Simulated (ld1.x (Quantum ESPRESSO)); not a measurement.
# A PAW potential for erbium, from input to tests

Aim: build the potential from the settings below, then test how well it stands in for the atom: other configurations, scattering, ghost states and the plane-wave cutoff that it needs.

Program: ld1.x (Quantum ESPRESSO) 7.5. Reference atom: PBE, scalar-relativistic, spherical and spin-unpolarised. All values are calculated.

15 further runs of the same task are left out: 8 that didn't finish, 7 set aside as unsound or not needed.

## Step 1: Settings

Typed settings, in words:

```
element                 : erbium (Er, Z = 68)
type                    : PAW
frozen core             : [Kr] 4d10
valence charge          : 22
reference configuration : 4f12 5s2 5p6 5d0 6s2 6p0
partial waves           : 5s (bound): rcut 1.60, rcutus 1.75 bohr; 6s (bound): rcut 1.60, rcutus 1.75 bohr; 5p (bound): rcut 2.00, rcutus 2.50 bohr; 6p (bound, empty): rcut 2.00, rcutus 2.50 bohr; 5d (bound, empty): rcut 1.55, rcutus 2.10 bohr; 5d channel at 0.75 Ry: rcut 1.55, rcutus 2.10 bohr; 4f (bound): rcut 0.95, rcutus 1.05 bohr; 4f channel at 0.2 Ry: rcut 0.95, rcutus 1.05 bohr
local potential         : all-electron potential smoothed inside 0.85 bohr (lloc = -1)
core correction         : not asked for
augmentation charge     : BG, radius 1.10 bohr
```

The nodes and maxima of the atom's own shells, from an earlier all-electron run, set the scale for the radii.

All-electron outer shells of the reference configuration (PBE, scalar-relativistic, ld1.x):

```
shell  level (eV)  outermost node (bohr)  outermost maximum (bohr)
   4p     -314.56                   0.27                      0.49
   4d     -165.35                   0.25                      0.51
   5s      -51.86                   0.60                      1.11
   5p      -26.38                   0.65                      1.28
   6s       -3.83                   1.52                      3.38
   4f       -3.13                      –                      0.51
   6p       -1.13                   1.87                      4.74
   5d       -0.91                   0.73                      2.10
```

## Step 2: Generation

Contents of Er.in:

```
 &input
   title='Er', zed=68., rel=1, dft='PBE', iswitch=3,
   config='[Xe] 4f12 5d0 6s2 6p0',
   nld=4, rlderiv=2.70, eminld=-6.0, emaxld=5.0, deld=0.02
 /
 &inputp
   pseudotype=3, lpaw=.true., tm=.true., lloc=-1, rcloc=0.85,
   nlcc=.false.,
   which_augfun='BG', rmatch_augfun=1.10,
   file_pseudopw='Er.UPF', file_wfcaegen='ae.wfc', file_wfcncgen='nc.wfc', file_beta='beta', file_chi='chi', file_wfcusgen='us.wfc'
 /
8
5S  1  0   2.00   0.00  1.60  1.75  0.0
6S  2  0   2.00   0.00  1.60  1.75  0.0
5P  2  1   6.00   0.00  2.00  2.50  0.0
6P  3  1   0.00   0.00  2.00  2.50  0.0
5D  3  2   0.00   0.00  1.55  2.10  0.0
5D  3  2   0.00   0.75  1.55  2.10  0.0
4F  4  3  12.00   0.00  0.95  1.05  0.0
4F  4  3   0.00   0.20  0.95  1.05  0.0
 &test
   configts(1)='4f12 5s2 5p6 5d0 6s2 6p0'
 /
```

Started as:

```console
$ ld1.x < Er.in > Er.out
```

The output, Er.out (without the banner and most projector matrices):

```text
     Program LD1 v.7.5
     --------------------------- All-electron run ----------------------------

     Er
     scalar relativistic calculation

     atomic number is 68.00
     dft =PBE   lsd =0 sic =0 latt =0  beta=0.20 tr2=1.0E-14
     Exchange-correlation= PBE
                           (   1   4   3   4   0   0   0)
     mesh =1267 r(mesh) = 100.03222 a.u. xmin = -7.00 dx = 0.01250
     1 Ry =  13.60569312 eV, c = 137.03599908

     n l     nl                  e(Ry)          e(Ha)          e(eV)
     1 0     1S 1( 2.00)     -4217.1390     -2108.5695    -57377.0984
     2 0     2S 1( 2.00)      -708.4555      -354.2277     -9639.0275
     2 1     2P 1( 6.00)      -626.5417      -313.2708     -8524.5339
     3 0     3S 1( 2.00)      -158.7371       -79.3686     -2159.7284
     3 1     3P 1( 6.00)      -133.8243       -66.9122     -1820.7729
     4 0     4S 1( 2.00)       -31.3107       -15.6554      -426.0042
     4 1     4P 1( 6.00)       -23.1195       -11.5597      -314.5563
     3 2     3D 1(10.00)      -102.6649       -51.3324     -1396.8267
     5 0     5S 1( 2.00)        -3.8116        -1.9058       -51.8596
     5 1     5P 1( 6.00)        -1.9391        -0.9695       -26.3823
     4 2     4D 1(10.00)       -12.1529        -6.0764      -165.3484
     4 3     4F 1(12.00)        -0.2304        -0.1152        -3.1351
     5 2     5D 1( 0.00)        -0.0672        -0.0336        -0.9139
     6 0     6S 1( 2.00)        -0.2816        -0.1408        -3.8307
     6 1     6P 1( 0.00)        -0.0833        -0.0416        -1.1331

     final scf error:  7.5E-15 reached in  36 iterations

     Etot =  -26172.745710 Ry,  -13086.372855 Ha, -356098.346315 eV

     Ekin =   28379.594835 Ry,   14189.797418 Ha,  386124.058286 eV
     Encl =  -64237.700355 Ry,  -32118.850178 Ha, -873998.437960 eV
     Eh   =   10240.621545 Ry,    5120.310772 Ha,  139330.754124 eV
     Exc  =    -555.261735 Ry,    -277.630867 Ha,   -7554.720765 eV

     normalization and overlap integrals

     s(1S/1S) =  1.000000  <r> =   0.0204  <r2> =    0.0006  r(max) =   0.0128
     s(2S/2S) =  1.000000  <r> =   0.0865  <r2> =    0.0088  r(max) =   0.0728
     s(2P/2P) =  1.000000  <r> =   0.0767  <r2> =    0.0072  r(max) =   0.0596
     s(3S/3S) =  1.000000  <r> =   0.2253  <r2> =    0.0580  r(max) =   0.2081
     s(3P/3P) =  1.000000  <r> =   0.2245  <r2> =    0.0584  r(max) =   0.2030
     s(4S/4S) =  1.000000  <r> =   0.5081  <r2> =    0.2915  r(max) =   0.4750
     s(4P/4P) =  1.000000  <r> =   0.5390  <r2> =    0.3307  r(max) =   0.4931
     s(3D/3D) =  1.000000  <r> =   0.2038  <r2> =    0.0487  r(max) =   0.1662
     s(5S/5S) =  1.000000  <r> =   1.2532  <r2> =    1.7706  r(max) =   1.1113
     s(5P/5P) =  1.000000  <r> =   1.4970  <r2> =    2.5602  r(max) =   1.2751
     s(4D/4D) =  1.000000  <r> =   0.5837  <r2> =    0.3958  r(max) =   0.5120
     s(4F/4F) =  1.000000  <r> =   0.8327  <r2> =    0.9773  r(max) =   0.5120
     s(5D/5D) =  1.000000  <r> =   3.6848  <r2> =   17.9426  r(max) =   2.1022
     s(6S/6S) =  1.000000  <r> =   4.0183  <r2> =   18.4506  r(max) =   3.3804
     s(6P/6P) =  1.000000  <r> =   5.8984  <r2> =   40.3831  r(max) =   4.7374

     ------------------------ End of All-electron run ------------------------

     --------------------- Generating PAW atomic setup --------------------

      Generating local potential from pseudized AE potential:
      Matching radius rcloc =   0.8500

      Local pseudo, rcloc= 0.844 Estimated cut-off energy=    34.88 Ry

      Computing core charge for PAW:

       r > 0.67 : true rho core
       r < 0.67 : rho core = a sin(br)/r    a=  71.16  b=   3.80

      Integrated core pseudo-charge :  17.92
      Wfc-us  5S rcutus= 1.743  Estimated cut-off energy=    17.40 Ry
      Wfc-us  6S rcutus= 1.743  Estimated cut-off energy=    32.69 Ry
      Wfc-us  5P rcutus= 2.473  Estimated cut-off energy=    14.00 Ry
      Wfc-us  6P rcutus= 2.473  Estimated cut-off energy=    26.04 Ry
      Wfc-us  5D rcutus= 2.076  Estimated cut-off energy=    25.68 Ry
      Wfc-us  5D rcutus= 2.076  Estimated cut-off energy=    27.60 Ry
      Wfc-us  4F rcutus= 1.057  Estimated cut-off energy=   141.13 Ry
      Wfc-us  4F rcutus= 1.057  Estimated cut-off energy=   144.43 Ry

     Required augmentation: BG   radius:    1.100000
     Message from routine us2paw:
     WARNING: using Bloechl style augmentation functions is not a good idea, as analytical overlap are not implemented in pwscf: use BESSEL or GAUSS instead.
     Message from routine us2paw:
     WARNING: using Bloechl style augmentation functions is not a good idea, as analytical overlap are not implemented in pwscf: use BESSEL or GAUSS instead.
     Message from routine us2paw:
     WARNING: using Bloechl style augmentation functions is not a good idea, as analytical overlap are not implemented in pwscf: use BESSEL or GAUSS instead.
     Message from routine us2paw:
     WARNING: using Bloechl style augmentation functions is not a good idea, as analytical overlap are not implemented in pwscf: use BESSEL or GAUSS instead.
     [... 1 repeated line left out ...]
     WARNING: using Bloechl style augmentation functions is not a good idea, as analytical overlap are not implemented in pwscf: use BESSEL or GAUSS instead.
     [... 1 repeated line left out ...]
     WARNING: using Bloechl style augmentation functions is not a good idea, as analytical overlap are not implemented in pwscf: use BESSEL or GAUSS instead.
     [... 1 repeated line left out ...]
     WARNING: using Bloechl style augmentation functions is not a good idea, as analytical overlap are not implemented in pwscf: use BESSEL or GAUSS instead.
     [... 1 repeated line left out ...]
     WARNING: using Bloechl style augmentation functions is not a good idea, as analytical overlap are not implemented in pwscf: use BESSEL or GAUSS instead.
     [... 1 repeated line left out ...]
     WARNING: using Bloechl style augmentation functions is not a good idea, as analytical overlap are not implemented in pwscf: use BESSEL or GAUSS instead.
     [... 1 repeated line left out ...]
     WARNING: using Bloechl style augmentation functions is not a good idea, as analytical overlap are not implemented in pwscf: use BESSEL or GAUSS instead.
     [... 1 repeated line left out ...]
     WARNING: using Bloechl style augmentation functions is not a good idea, as analytical overlap are not implemented in pwscf: use BESSEL or GAUSS instead.
     [... 1 repeated line left out ...]
     WARNING: using Bloechl style augmentation functions is not a good idea, as analytical overlap are not implemented in pwscf: use BESSEL or GAUSS instead.
     [... 1 repeated line left out ...]
     WARNING: using Bloechl style augmentation functions is not a good idea, as analytical overlap are not implemented in pwscf: use BESSEL or GAUSS instead.
     [... 1 repeated line left out ...]
     WARNING: using Bloechl style augmentation functions is not a good idea, as analytical overlap are not implemented in pwscf: use BESSEL or GAUSS instead.
     [... 1 repeated line left out ...]
     WARNING: using Bloechl style augmentation functions is not a good idea, as analytical overlap are not implemented in pwscf: use BESSEL or GAUSS instead.
     [... 1 repeated line left out ...]
     WARNING: using Bloechl style augmentation functions is not a good idea, as analytical overlap are not implemented in pwscf: use BESSEL or GAUSS instead.
     [... 1 repeated line left out ...]
     WARNING: using Bloechl style augmentation functions is not a good idea, as analytical overlap are not implemented in pwscf: use BESSEL or GAUSS instead.
     [... 1 repeated line left out ...]
     WARNING: using Bloechl style augmentation functions is not a good idea, as analytical overlap are not implemented in pwscf: use BESSEL or GAUSS instead.
     [... 1 repeated line left out ...]
     WARNING: using Bloechl style augmentation functions is not a good idea, as analytical overlap are not implemented in pwscf: use BESSEL or GAUSS instead.
     [... 1 repeated line left out ...]
     WARNING: using Bloechl style augmentation functions is not a good idea, as analytical overlap are not implemented in pwscf: use BESSEL or GAUSS instead.
     [... 1 repeated line left out ...]
     WARNING: using Bloechl style augmentation functions is not a good idea, as analytical overlap are not implemented in pwscf: use BESSEL or GAUSS instead.
     [... 1 repeated line left out ...]
     WARNING: using Bloechl style augmentation functions is not a good idea, as analytical overlap are not implemented in pwscf: use BESSEL or GAUSS instead.
     [... 1 repeated line left out ...]
     WARNING: using Bloechl style augmentation functions is not a good idea, as analytical overlap are not implemented in pwscf: use BESSEL or GAUSS instead.
     [... 1 repeated line left out ...]
     WARNING: using Bloechl style augmentation functions is not a good idea, as analytical overlap are not implemented in pwscf: use BESSEL or GAUSS instead.
     [... 1 repeated line left out ...]
     WARNING: using Bloechl style augmentation functions is not a good idea, as analytical overlap are not implemented in pwscf: use BESSEL or GAUSS instead.
     [... 1 repeated line left out ...]
     WARNING: using Bloechl style augmentation functions is not a good idea, as analytical overlap are not implemented in pwscf: use BESSEL or GAUSS instead.
     [... 1 repeated line left out ...]
     WARNING: using Bloechl style augmentation functions is not a good idea, as analytical overlap are not implemented in pwscf: use BESSEL or GAUSS instead.
     [... 1 repeated line left out ...]
     WARNING: using Bloechl style augmentation functions is not a good idea, as analytical overlap are not implemented in pwscf: use BESSEL or GAUSS instead.
     Gaussians generated with zeta:    26.733600

     Estimated PAW energy = -886.036493 Ryd

     The PAW screened D coefficients
    28.02152     8.79730     0.00000     0.00000     0.00000     0.00000
     0.00000     0.00000
     8.79730     2.78669     0.00000     0.00000     0.00000     0.00000
     0.00000     0.00000
     0.00000     0.00000     1.39408     1.64975     0.00000     0.00000
     0.00000     0.00000
     0.00000     0.00000     1.64975     1.03539     0.00000     0.00000
     0.00000     0.00000
     0.00000     0.00000     0.00000     0.00000     0.25059     0.30051
     0.00000     0.00000
     0.00000     0.00000     0.00000     0.00000     0.30051     0.36482
     0.00000     0.00000
     0.00000     0.00000     0.00000     0.00000     0.00000     0.00000
    -2.40808    -1.33990
     0.00000     0.00000     0.00000     0.00000     0.00000     0.00000
    -1.33990    -0.74262

     The PAW descreened D coefficients (US)
   -47.33162   -13.82356     0.00000     0.00000     0.00000     0.00000
     0.00000     0.00000
   -13.82356    -4.17526     0.00000     0.00000     0.00000     0.00000
     0.00000     0.00000
     0.00000     0.00000    25.31861   -10.89582     0.00000     0.00000
     0.00000     0.00000
     0.00000     0.00000   -10.89582    -9.36346     0.00000     0.00000
     0.00000     0.00000
     0.00000     0.00000     0.00000     0.00000    -0.69435    -0.56164
     0.00000     0.00000
     0.00000     0.00000     0.00000     0.00000    -0.56164    -0.36755
     0.00000     0.00000
     0.00000     0.00000     0.00000     0.00000     0.00000     0.00000
    40.31095    23.74436
     0.00000     0.00000     0.00000     0.00000     0.00000     0.00000
    23.74436    13.98683

     ------------------- End of pseudopotential generation -------------------

     [... the all-electron block is printed once more ...]


     Computing logarithmic derivative in   2.71628
     Computing logarithmic derivative in   2.71628
     Computing the partial wave expansion
     R is outside the sphere for l=    0 j= 0.00
     R is outside the sphere for l=    0 j= 0.00
     R is outside the sphere for l=    1 j= 0.00
     R is outside the sphere for l=    1 j= 0.00
     R is outside the sphere for l=    2 j= 0.00
     R is outside the sphere for l=    2 j= 0.00
     R is outside the sphere for l=    3 j= 0.00
     R is outside the sphere for l=    3 j= 0.00

     ---------------------- Testing the pseudopotential ----------------------

     Er
     scalar relativistic calculation

     atomic number is 68.00   valence charge is 22.00
     dft = SLA  PW   PBX  PBC   lsd =0 sic =0 latt =0  beta=0.20 tr2=1.0E-14
     mesh =1267 r(mesh) = 100.03222 xmin = -7.00 dx = 0.01250

     n l     nl             e AE (Ry)        e PS (Ry)    De AE-PS (Ry)
     4 3     4F   1(12.00)       -0.23043       -0.23066        0.00023
     1 0     5S   1( 2.00)       -3.81161       -3.81177        0.00016
     2 1     5P   1( 6.00)       -1.93906       -1.93924        0.00017
     3 2     5D   1( 0.00)       -0.06717       -0.06726        0.00009
     2 0     6S   1( 2.00)       -0.28155       -0.28162        0.00006
     3 1     6P   1( 0.00)       -0.08328       -0.08333        0.00005

     eps = 7.9E-15  iter = 16

     Etot =  -26172.745710 Ry,  -13086.372855 Ha, -356098.346315 eV
     Etotps =  -886.036376 Ry,    -443.018188 Ha,  -12055.139027 eV

     Ekin =     716.184776 Ry,     358.092388 Ha,    9744.190285 eV
     Encl =   -1420.211526 Ry,    -710.105763 Ha,  -19322.962190 eV
     Ehrt =     373.251728 Ry,     186.625864 Ha,    5078.348474 eV
     Ecxc =    -555.261355 Ry,    -277.630677 Ha,   -7554.715595 eV

     ---------------------- End of pseudopotential test ----------------------
```

Wall time 4.2 s (1 thread of Intel Xeon 6975P-C, shared host). (Generation and the later configuration tests together.)

All-electron and pseudo partial waves u(r) = r·R(r), from the program's wave files:

```csv
r (bohr),5d AE,5d PS
0.125,0.1258,0.0010
0.250,-0.0205,0.0076
0.375,-0.1736,0.0245
0.500,-0.1820,0.0544
0.625,-0.0979,0.0976
0.750,0.0175,0.1520
0.875,0.1313,0.2137
1.000,0.2304,0.2776
1.125,0.3113,0.3384
1.250,0.3744,0.3917
1.375,0.4221,0.4347
1.500,0.4569,0.4665
1.625,0.4813,0.4878
1.750,0.4975,0.5009
1.875,0.5073,0.5084
2.000,0.5123,0.5123
2.125,0.5134,0.5134
2.250,0.5118,0.5118
2.375,0.5082,0.5082
2.500,0.5030,0.5030
2.625,0.4967,0.4967
2.750,0.4897,0.4897
2.875,0.4822,0.4822
3.000,0.4743,0.4743
3.125,0.4662,0.4662
3.250,0.4579,0.4579
```

[end of part 1 of 2]
